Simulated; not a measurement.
# Na3ZrB: a trial structure relaxed, part 2 of 4

Where does Na3ZrB go from the start given, KNbO3 type (P4mm, No. 99)?

DFT PBE, scalar-relativistic, plane waves, PAW.

**4. Coarse relaxation (candidate A)**

File input.yaml:

```yaml
crystal:
  lattice:
    - [3.6470281397, 0.0, 0.0]
    - [0.0, 3.6470281397, 0.0]
    - [0.0, 0.0, 8.6224619813]
  atoms:
    - { symbol: Na, position: [0.5, 0.5, 0.9602813883] }
    - { symbol: Na, position: [0.5, 0.0, 0.5716469129] }
    - { symbol: Na, position: [0.0, 0.5, 0.5716469129] }
    - { symbol: Zr, position: [0.0, 0.0, 0.2561630457] }
    - { symbol: B, position: [0.5, 0.5, 0.2822617403] }
basis:
  ecutwfc: 420
kpoints:
  mp_grid: { grid: [6, 6, 2] }
hamiltonian:
  xc: pbe
scf:
  occupations: { method: gaussian, width: 0.1 }
  lower_state_search: "off"
output:
  forces: true
  stress: true
  eigenvalues: true
relax:
  adjacent_minimum: "off"
  f_tol: 0.04
  max_steps: 70
  cell: { stress_tol: 0.4 }
```

On the command line:

```console
$ dft run input.yaml --threads 1 --pin off --max-ram 2560MiB --backend cpu --events-out ev --progress --plain --runs-dir out
```

The program printed (excerpt; [...] marks lines left out):

```text
Warning: RAYON_NUM_THREADS=1 ignored (pool sized by the plan → 1); use --threads N
[...]
Pseudopotentials: kind: paw
Pseudopotential: Na, paw, valence charge 9, recommended cutoff 420 eV (normal), Na.paw
Pseudopotential: Zr, paw, valence charge 12, recommended cutoff 420 eV (normal), Zr.paw
Pseudopotential: B, paw, valence charge 3, recommended cutoff 420 eV (normal), B.paw
Functional definition: PBE
[...]
Crystal: 5 atoms, lattice volume = 114.686 Å³
[...]
  F+E_penalty+E_count = -8796.56045001 eV   max|allowed force component| = 3.242e-2 eV/Å   (the final SCF, on the basis selected at the relaxed cell)
  cell:  # Å, volume = 114.6858 Å³
    - [3.6470281397, 0.0, 0.0]
    - [0.0, 3.6470281397, 0.0]
    - [0.0, 0.0, 8.6224619813]
  atoms:
    - { symbol: Na, position: [0.5, 0.5, 0.9602813883] }
    - { symbol: Na, position: [0.5, 0.0, 0.5716469129] }
    - { symbol: Na, position: [0.0, 0.5, 0.5716469129] }
    - { symbol: Zr, position: [0.0, 0.0, 0.2561630457] }
    - { symbol: B, position: [0.5, 0.5, 0.2822617403] }
```

It took 6.5 s on 1 thread of Oxide Virtual Turin-like (Zen 5), shared host; peak memory 0.41 GiB.

Relaxation path:

| step | energy from step 1 (eV/cell) | largest force component (eV/Å) | pressure (GPa) | volume (Å³) |
| --- | --- | --- | --- | --- |
| 1 | 0.0000 | 0.0324 | -0.20 | 114.69 |
| 2 | 0.0000 | 0.0324 | -0.20 | 114.69 |

Step 1 is the start. Step 2 repeats the geometry before it on a plane-wave basis chosen anew for that cell, so its energy need not be comparable with the rows above.

|  | before | after | change |
| --- | --- | --- | --- |
| a (Å) | 3.647 | 3.647 | 0.0 % |
| b (Å) | 3.647 | 3.647 | 0.0 % |
| c (Å) | 8.622 | 8.622 | 0.0 % |
| volume (Å³/atom) | 22.94 | 22.94 | 0.0 % |
| shortest distance (Å) | 2.579 | 2.579 | 0.0 % |
| space group (0.01 Å) | P4mm | P4mm | same |

The run keeps the 8 symmetry operations of the start, so it could not have lowered the symmetry.

(Part 2 of 4 ends here.)
